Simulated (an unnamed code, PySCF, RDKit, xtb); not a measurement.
# ZnSiHClOF+: a search for the lowest isomer, part 2 of 2

Only the formula ZnSiHClOF+ is given (charge +1). Aim: find the structure of lowest free energy at 298.15 K, then its properties.

xtb, the unnamed code and PySCF; isolated molecules. The steps go on from the part before.

### Step 11. c425a at CCSD(T)/def2-SVP

Input file input.yaml:

```yaml
crystal:
  periodic: [false, false, false]
  atoms:
    - symbol: Cl
      position_ang: [-2.003916, -1.858869, -2.573545]
    - symbol: F
      position_ang: [-0.399732, -1.075770, -0.188347]
    - symbol: O
      position_ang: [-2.548053, 0.519944, -0.627235]
    - symbol: Si
      position_ang: [-1.671909, -0.689029, -1.029860]
    - symbol: Zn
      position_ang: [-3.501866, 1.990025, -0.028106]
    - symbol: H
      position_ang: [-4.277309, 3.174582, 0.448034]
basis:
  gaussian:
    orbitals: def2-SVP
total_charge: 1
magnetization:
  spin_polarized: false
correlation:
  method: ccsd_t
  frozen_orbitals: {Cl: 5, Si: 5, Zn: 5, F: 1, O: 1, H: 0}
```

Launch:

```sh
$ dft run input.yaml --threads 1 --pin off --max-ram 2610MiB --events-out events.jsonl --progress --plain --runs-dir runs
```

What it wrote (excerpt; [...] marks lines left out):

```text
Warning: RAYON_NUM_THREADS=1 ignored (pool sized by the plan → 1); use --threads N
Functional definition: HF
  name "HF"
[...]
928 factors; integrals over basis functions are off by at most 7.7e-4 eV
[...]
mean field -73481.42957699 eV, -2700.3927294524 hartree, gradient 1.7e-6 eV, S^2 0.000000; 0 other end points of the search recorded, 0 dependent functions left out
17 core orbitals not correlated, not the lowest: weight in the atoms' cores, before any rotation towards them, 1.000 or more for the frozen orbitals, at most 0.000 for the correlated occupied ones
reference -73481.42957699 eV, -2700.3927294524 hartree; 22, 22 occupied and 61, 61 virtual orbitals, 928 factors
second order -25.71090907 eV of doubles, -0.00000000 eV of singles
cycle   1  -24.70715917 eV  change     1.0e0 eV  update   1.4e-1
[...]
cycle   9  -25.54575683 eV  change   -3.7e-6 eV  update   4.5e-5
perturbative correction -0.64088013 eV, -0.0235519103 hartree
Total energy: -73507.61621395 eV, -2701.3550706109 hartree
```

Wall time 19 s (1 thread of Intel Xeon 6975P-C (Granite Rapids), shared host).

### Step 12. Free energies and the winner

Energies in kcal/mol from c425a; G adds the thermal terms to the CCSD(T)/def2-SVP + MP2/def2-TZVPP - MP2/def2-SVP energy. The columns left of the relaxed level are at the tight-binding geometries.

| label | SMILES | spin | GFN2-xTB | HF/STO-3G | r2SCAN-D4/def2-SVP | r2SCAN-D4/def2-SVP, relaxed | HF/def2-SVP | MP2/def2-SVP | CCSD(T)/def2-SVP + MP2/def2-TZVPP - MP2/def2-SVP | G | share at equilibrium | T1 |
| --- | --- | --- | --- | --- | --- | --- | --- | --- | --- | --- | --- | --- |
| c425a | [F][Si]([Cl])[O][ZnH] ‡ | singlet | 0.0 | 0.0 | 0.0 | 0.0 | 0.0 | 0.0 | 0.0 | 0.0 | 54.7 % | 0.014 |
| c760c | [F][SiH][O][Zn][Cl] ‡ | singlet | 12.7 | -60.5 | 4.3 | -2.0 | -9.6 | -3.3 | -0.3 | 0.1 | 44.6 % | 0.015 |
| c810a | [OH][Si]([F])([Cl])[Zn] ‡ | singlet | 11.6 | -20.9 | 2.6 | 0.8 | 3.2 | 6.0 | 0.3 | 2.5 | 0.8 % | 0.015 |
| c001c | O[Si+](F)[Zn][Cl] | singlet | 22.2 | -41.6 | 7.2 | 4.0 | 3.7 | 7.1 | 6.7 | 8.5 | < 0.1 % | 0.015 |

‡ marks the bonded skeleton alone, with all bonds drawn single: no Lewis structure was assigned that passes a check against the bond lengths.

Lowest found: c425a, `[F][Si]([Cl])[O][ZnH]` ‡, a singlet of point group Cs. Bond lengths: Cl1–Si4 1.965 Å, F2–Si4 1.574 Å, O3–Si4 1.546 Å, O3–Zn5 1.852 Å, Zn5–H6 1.494 Å. Angles: Cl1–Si4–F2 114.2°, Cl1–Si4–O3 125.0°, F2–Si4–O3 120.7°, Si4–O3–Zn5 175.3°, O3–Zn5–H6 179.6°.

```xyz
6

Cl   -2.0039   -1.8589   -2.5735
F    -0.3997   -1.0758   -0.1883
O    -2.5481    0.5199   -0.6272
Si   -1.6719   -0.6890   -1.0299
Zn   -3.5019    1.9900   -0.0281
H    -4.2773    3.1746    0.4480
```

‡ marks the bonded skeleton alone, with all bonds drawn single: no Lewis structure was assigned that passes a check against the bond lengths.

### Step 13. Density, orbitals and dipole (PBE0/def2-TZVPD)

Input file input.yaml:

```yaml
crystal:
  periodic: [false, false, false]
  atoms:
    - {symbol: Cl, position_ang: [-2.003916, -1.858869, -2.573545]}
    - {symbol: F, position_ang: [-0.399732, -1.075770, -0.188347]}
    - {symbol: O, position_ang: [-2.548053, 0.519944, -0.627235]}
    - {symbol: Si, position_ang: [-1.671909, -0.689029, -1.029860]}
    - {symbol: Zn, position_ang: [-3.501866, 1.990025, -0.028106]}
    - {symbol: H, position_ang: [-4.277309, 3.174582, 0.448034]}
basis:
  gaussian:
    orbitals: def2-TZVPD
output: {forces: true, orbitals: {seedname: orbitals}}
hamiltonian:
  xc: pbe0
total_charge: 1
```

Launch:

```sh
$ dft run input.yaml --threads 1 --pin off --max-ram 2610MiB --events-out events.jsonl --progress --plain --runs-dir runs
```

What it wrote (excerpt; [...] marks lines left out):

```text
Warning: RAYON_NUM_THREADS=1 ignored (pool sized by the plan → 1); use --threads N
Functional definition: PBE0
  name "PBE0"
[...]
1573 factors; their error is unknown
[...]
mean field -73580.77444712 eV, -2704.0435860913 hartree, gradient 4.3e-5 eV, S^2 0.000000; 0 other end points of the search recorded, 0 dependent functions left out
[...]
reference -73580.77449388 eV, -2704.0435878099 hartree; 39, 39 occupied and 190, 190 virtual orbitals, 1573 factors
Total energy: -73580.77449388 eV, -2704.0435878099 hartree
Atom 0 at    -2.003916    -1.858869    -2.573545 Å, force     0.082699     0.305891     0.399597 eV/Å
Atom 1 at    -0.399732    -1.075770    -0.188347 Å, force    -1.025298     0.334371    -0.654597 eV/Å
Atom 2 at    -2.548053     0.519944    -0.627235 Å, force     0.686269    -0.936833    -0.304773 eV/Å
Atom 3 at    -1.671909    -0.689029    -1.029860 Å, force     0.286007     0.244402     0.534443 eV/Å
Atom 4 at    -3.501866     1.990025    -0.028106 Å, force     0.041448    -0.055448    -0.017210 eV/Å
Atom 5 at    -4.277309     3.174582     0.448034 Å, force    -0.071125     0.107617     0.042541 eV/Å
Dipole moment:    -0.017056    -0.127045    -0.149097 e Å
```

Wall time 12 s (1 thread of Intel Xeon 6975P-C (Granite Rapids), shared host); peak memory 0.77 GiB.

### Step 14. Frequencies after a tight-binding relaxation (GFN2-xTB)

Input file start.xyz:

```xyz
6
c425a
Cl    -2.003916    -1.858869    -2.573545
F     -0.399732    -1.075770    -0.188347
O     -2.548053     0.519944    -0.627235
Si    -1.671909    -0.689029    -1.029860
Zn    -3.501866     1.990025    -0.028106
H     -4.277309     3.174582     0.448034
```

Launch:

```sh
$ xtb start.xyz --gfn 2 --ohess tight --chrg 1
```

What it wrote (excerpt; [...] marks lines left out):

```text
* xtb version 6.7.1
[...]
          :  # basis functions                  33          :
[...]
          :  # electrons                        26          :
[...]
          :  Hamiltonian                  GFN2-xTB          :
[...]
          :  net charge                          1          :
          :  unpaired electrons                  0          :
[...]
   *** convergence criteria satisfied after 14 iterations ***
[...]
   *** GEOMETRY OPTIMIZATION CONVERGED AFTER 12 ITERATIONS ***
[...]
   *** convergence criteria satisfied after 3 iterations ***
[...]
         ::                     SUMMARY                     ::
         :::::::::::::::::::::::::::::::::::::::::::::::::::::
         :: total energy             -15.860733551703 Eh    ::
         :: gradient norm              0.000187853754 Eh/a0 ::
         :: HOMO-LUMO gap              5.278522013200 eV    ::
         ::.................................................::
         :: SCC energy               -15.926725246483 Eh    ::
         :: -> isotropic ES            0.178578454498 Eh    ::
         :: -> anisotropic ES         -0.005178696620 Eh    ::
         :: -> anisotropic XC         -0.011417124270 Eh    ::
         :: -> dispersion             -0.003831750911 Eh    ::
         :: repulsion energy           0.065991694779 Eh    ::
         :: add. restraining           0.000000000000 Eh    ::
         :: total charge               1.000000000000 e     ::
         :::::::::::::::::::::::::::::::::::::::::::::::::::::
[...]
        13        2.0000           -0.6516023             -17.7310 (HOMO)
        14                         -0.4576204             -12.4525 (LUMO)
[...]
     #   Z          covCN         q      C6AA      α(0)
     1  17 Cl       0.806     0.167    94.227    14.849
     2   9 F        0.705    -0.111    10.369     3.802
     3   8 O        1.486    -0.255    18.378     5.780
     4  14 Si       2.295     0.631   171.805    28.280
     5  30 Zn       1.623     0.373   120.594    21.452
     6   1 H        0.895     0.196     1.124     1.659
[...]
          | TOTAL ENERGY              -15.860733551711 Eh   |
          | TOTAL ENTHALPY            -15.837812996752 Eh   |
          | TOTAL FREE ENERGY         -15.880316456660 Eh   |
          | GRADIENT NORM               0.000187871126 Eh/α |
[...]
```

### Step 15. Electronic excitations (TD-PBE0/def2-SVPD)

An in-house driver calls PySCF's response routines at TD-PBE0/def2-SVPD; it has no typed input.

What it wrote:

```text
coarse grid: 33120 points
cycle   1  E = -2703.1457730571  dE =  5.468e-01  |g| = 9.783e-01  |ddm| = 3.380e+00
cycle   2  E = -2702.7574295531  dE =  3.883e-01  |g| = 1.743e+00  |ddm| = 3.476e+00
cycle   3  E = -2703.3122964651  dE = -5.549e-01  |g| = 2.350e-01  |ddm| = 1.856e+00
cycle   4  E = -2703.3226985195  dE = -1.040e-02  |g| = 7.238e-02  |ddm| = 4.063e-01
cycle   5  E = -2703.3234313159  dE = -7.328e-04  |g| = 1.454e-02  |ddm| = 6.318e-02
cycle   6  E = -2703.3234709698  dE = -3.965e-05  |g| = 6.245e-03  |ddm| = 2.339e-02
cycle   7  E = -2703.3234781440  dE = -7.174e-06  |g| = 1.211e-03  |ddm| = 6.109e-03
final grid: 64896 points
cycle   8  E = -2703.3234860721  dE =  2.407e-07  |g| = 1.854e-03  |ddm| = 4.383e-03
cycle   9  E = -2703.3234852335  dE =  8.386e-07  |g| = 2.974e-03  |ddm| = 5.674e-03
cycle  10  E = -2703.3234865636  dE = -1.330e-06  |g| = 2.111e-04  |ddm| = 3.518e-03
cycle  11  E = -2703.3234865721  dE = -8.493e-09  |g| = 4.180e-05  |ddm| = 2.247e-04
cycle  12  E = -2703.3234865724  dE = -3.138e-10  |g| = 4.060e-06  |ddm| = 5.579e-05
converged SCF energy = -2703.3234865724

Static polarisability (au): isotropic 55.072, principal 41.778 49.565 73.874

Singlet excitations
state   eV       nm        f      main configurations
  1   5.7514    215.6   0.07882   H->L 0.99
  2   6.1293    202.3   0.00256   H->L+1 1.00
  3   6.4748    191.5   0.00373   H-1->L 0.98
  4   6.7515    183.6   0.00042   H-2->L 0.98
  5   6.8295    181.5   0.00001   H-1->L+1 0.98
  6   7.3439    168.8   0.02074   H-3->L 0.96
  7   7.6167    162.8   0.00922   H-3->L+1 0.55, H-4->L 0.43
  8   7.6563    161.9   0.01953   H-4->L 0.54, H-3->L+1 0.43

Triplet excitations (Tamm-Dancoff, eV): 5.2409 6.0353 6.0720
```

The roots found:

| excited state | energy (eV) | strength |
| --- | --- | --- |
| 1 | 5.751 | 0.0788 |
| 2 | 6.129 | 0.0026 |
| 3 | 6.475 | 0.0037 |
| 4 | 6.752 | 0.0004 |
| 5 | 6.830 | 0.0000 |
| 6 | 7.344 | 0.0207 |
| 7 | 7.617 | 0.0092 |
| 8 | 7.656 | 0.0195 |

### Step 16. NMR shieldings (GIAO PBE0/pcSseg-1)

An in-house driver calls PySCF's response routines at GIAO PBE0/pcSseg-1; it has no typed input.

What it wrote:

```text
coarse grid: 33120 points
cycle   1  E = -2703.4598890050  dE =  5.551e-01  |g| = 1.337e+00  |ddm| = 2.774e+00
cycle   2  E = -2702.9706689192  dE =  4.892e-01  |g| = 2.417e+00  |ddm| = 1.868e+00
cycle   3  E = -2703.6759154048  dE = -7.052e-01  |g| = 2.036e-01  |ddm| = 1.176e+00
cycle   4  E = -2703.6809277990  dE = -5.012e-03  |g| = 1.575e-01  |ddm| = 2.285e-01
cycle   5  E = -2703.6844362297  dE = -3.508e-03  |g| = 2.045e-02  |ddm| = 6.865e-02
cycle   6  E = -2703.6845210297  dE = -8.480e-05  |g| = 8.662e-03  |ddm| = 2.305e-02
cycle   7  E = -2703.6845306463  dE = -9.617e-06  |g| = 1.894e-03  |ddm| = 6.343e-03
final grid: 64896 points
cycle   8  E = -2703.6845622758  dE =  5.981e-07  |g| = 3.222e-03  |ddm| = 2.458e-03
cycle   9  E = -2703.6845601494  dE =  2.126e-06  |g| = 5.798e-03  |ddm| = 3.505e-03
cycle  10  E = -2703.6845633850  dE = -3.236e-06  |g| = 3.496e-04  |ddm| = 2.067e-03
cycle  11  E = -2703.6845633995  dE = -1.451e-08  |g| = 6.473e-05  |ddm| = 1.811e-04
cycle  12  E = -2703.6845634001  dE = -5.866e-10  |g| = 4.024e-06  |ddm| = 4.191e-05
converged SCF energy = -2703.6845634001

GIAO shielding tensors (ppm)
atom      isotropic    diamagn.    paramagn.     s11        s22        s33       span
  0 Cl     848.730    1145.493    -296.762    747.241    757.713   1041.237    293.995
  1 F      254.017     468.305    -214.289    163.321    209.449    389.281    225.960
  2 O      223.695     387.869    -164.174    133.480    215.261    322.343    188.863
  3 Si     372.116     879.566    -507.450    303.415    315.224    497.710    194.295
  4 Zn    1928.964    2519.070    -590.107   1635.082   1635.879   2515.929    880.847
  5 H       26.401      25.061       1.341     19.207     19.260     40.737     21.529
```

Isotropic shieldings (absolute, not shifts):

| atoms | shielding (ppm) |
| --- | --- |
| Cl1 | 848.7 |
| F2 | 254.0 |
| O3 | 223.7 |
| Si4 | 372.1 |
| Zn5 | 1929.0 |
| H6 | 26.40 |

### Step 17. One electron fewer at the same geometry (PBE0/def2-TZVPD)

Changes to input.yaml since step 13:

```diff
@@ -12,5 +12,7 @@
     orbitals: def2-TZVPD
-output: {forces: true, orbitals: {seedname: orbitals}}
+total_charge: 2
+magnetization:
+  spin_polarized: true
+  initial_magnetization: 1
 hamiltonian:
   xc: pbe0
-total_charge: 1
```

Launch:

```sh
$ dft run input.yaml --threads 1 --pin off --max-ram 2610MiB --events-out events.jsonl --progress --plain --runs-dir runs
```

What it wrote:

```text
Warning: RAYON_NUM_THREADS=1 ignored (pool sized by the plan → 1); use --threads N
[... 2 set-up lines as earlier in the session ...]
  parameter a = 0.25
  parameter kappa = 0.804
  parameter beta = 0.06672455060314922
  exchange = (1 - a)*pbe_x(kappa = kappa, mu = beta*pi^2/3) + a*exact_x
  correlation = pbe_c(beta = beta)
1573 factors; their error is unknown
mean field evaluation 1: about -73514.9511 eV, gradient 1.0e2 eV
mean field evaluation 2: about -72771.5587 eV, gradient 2.9e2 eV
mean field evaluation 4: about -73539.1921 eV, gradient 7.4e1 eV
mean field evaluation 8: about -73563.8405 eV, gradient 6.3e0 eV
mean field evaluation 16: about -73564.2118 eV, gradient 2.1e-1 eV
mean field evaluation 32: about -73562.6050 eV, gradient 1.3e1 eV
mean field -73564.35952968 eV, -2703.4403490018 hartree, gradient 2.3e-5 eV, S^2 0.760418; 4 other end points of the search recorded, 0 dependent functions left out
reference -73564.35957857 eV, -2703.4403507985 hartree; 39, 38 occupied and 190, 191 virtual orbitals, 1573 factors
Total energy: -73564.35957857 eV, -2703.4403507985 hartree
```

Run time: 66 s. Hardware: 1 thread of Intel Xeon 6975P-C (Granite Rapids), shared host; peak memory 0.77 GiB.

Difference from the parent: 16.41 eV.

### Step 18. One electron more at the same geometry (PBE0/def2-TZVPD)

Changes to input.yaml since step 17:

```diff
@@ -12,3 +12,2 @@
     orbitals: def2-TZVPD
-total_charge: 2
 magnetization:
@@ -18 +17,3 @@
   xc: pbe0
+scf:
+  lower_state_search: "off"
```

Launch:

```sh
$ dft run input.yaml --threads 1 --pin off --max-ram 2610MiB --events-out events.jsonl --progress --plain --runs-dir runs
```

What it wrote (excerpt; [...] marks lines left out):

```text
Warning: RAYON_NUM_THREADS=1 ignored (pool sized by the plan → 1); use --threads N
[... 2 set-up lines as earlier in the session ...]
[...]
1573 factors; their error is unknown
[...]
mean field -73586.38447158 eV, -2704.2497506876 hartree, gradient 8.1e-6 eV, S^2 0.756043; 0 other end points of the search recorded, 0 dependent functions left out
reference -73586.38451950 eV, -2704.2497524488 hartree; 40, 39 occupied and 189, 190 virtual orbitals, 1573 factors
Total energy: -73586.38451950 eV, -2704.2497524488 hartree
Checks for a lower state left out: stability, starts, cluster_reference, orbital_swaps, neighbouring_geometries, increment
```

Run time: 21 s. Hardware: 1 thread of Intel Xeon 6975P-C (Granite Rapids), shared host; peak memory 0.63 GiB.

Parent less the species with the added electron: 5.61 eV.

### Step 19. The triplet at the same geometry (PBE0/def2-TZVPD)

Changes to input.yaml since step 18:

```diff
@@ -1 +1,4 @@
+basis:
+  gaussian:
+    orbitals: def2-TZVPD
 crystal:
@@ -9,11 +12,7 @@
     - {symbol: H, position_ang: [-4.277309, 3.174582, 0.448034]}
-basis:
-  gaussian:
-    orbitals: def2-TZVPD
+total_charge: 1
 magnetization:
   spin_polarized: true
-  initial_magnetization: 1
+  initial_magnetization: 2
 hamiltonian:
-  xc: pbe0
-scf:
-  lower_state_search: "off"
+  xc: {name: PBE0}
```

Launch:

```sh
$ dft run input.yaml --threads 1 --pin off --max-ram 2610MiB --events-out events.jsonl --progress --plain --runs-dir runs
```

What it wrote:

```text
Warning: RAYON_NUM_THREADS=1 ignored (pool sized by the plan → 1); use --threads N
[... 7 set-up lines as earlier in the session ...]
1573 factors; their error is unknown
mean field evaluation 1: about -73553.1656 eV, gradient 8.0e1 eV
mean field evaluation 2: about -73291.6084 eV, gradient 2.2e2 eV
mean field evaluation 4: about -73563.8368 eV, gradient 3.5e1 eV
mean field evaluation 8: about -73574.5867 eV, gradient 3.8e0 eV
mean field evaluation 16: about -73574.6889 eV, gradient 1.7e-1 eV
mean field evaluation 32: about -73573.7347 eV, gradient 1.2e1 eV
mean field evaluation 64: about -73574.8170 eV, gradient 5.2e-6 eV
```

Run time: 5 min. Hardware: 1 thread of Intel Xeon 6975P-C (Granite Rapids), shared host.

The run was cut off at its time limit.

### Step 20. Summary of results

What follows sums up all 2 parts.

| quantity | value |
| --- | --- |
| lowest structure found | [F][Si]([Cl])[O][ZnH] ‡, singlet, Cs |
| next finalist | [F][SiH][O][Zn][Cl] ‡, singlet, 0.1 kcal/mol higher in G |
| share at equilibrium, among the finalists | 54.7 % |
| funnel | 68 starts, 29 minima at GFN2-xTB, 10 screening runs, 6 relaxed, 4 ranked |
| harmonic wavenumbers, lowest and highest (r2SCAN-D4/def2-SVP) | 44 and 2019 cm⁻¹ |
| rotational constants, same geometry | 0.1603, 0.02558, 0.02206 cm⁻¹ |
| HOMO energy (PBE0/def2-TZVPD) | -13.87 eV |
| LUMO energy (PBE0/def2-TZVPD) | -7.36 eV |
| HOMO–LUMO gap (PBE0/def2-TZVPD) | 6.50 eV |
| lowest excitation (TD-PBE0/def2-SVPD) | 5.75 eV (f = 0.079) |
| lowest triplet excitation, same level, Tamm-Dancoff | 5.24 eV |
| vertical ionisation energy | 16.41 eV |
| vertical recombination energy (electron added) | 5.61 eV |

**Reading.** The lowest structure found is `[F][Si]([Cl])[O][ZnH]` ‡. Its margin of 0.1 kcal/mol is inside the likely error of CCSD(T)/def2-SVP + MP2/def2-TZVPP - MP2/def2-SVP with harmonic terms (about 1.5 kcal/mol), so the order of the first two is not settled. The thermal terms turn the order: in electronic energy alone `[F][SiH][O][Zn][Cl]` ‡ is lowest. With modes this soft, harmonic terms can't settle so small a difference. Lowest found is not proven lowest: the search is finite, and each finalist counts with one conformer. Patterns outside the rules of the enumeration were met only by chance.

‡ marks the bonded skeleton alone, with all bonds drawn single: no Lewis structure was assigned that passes a check against the bond lengths.
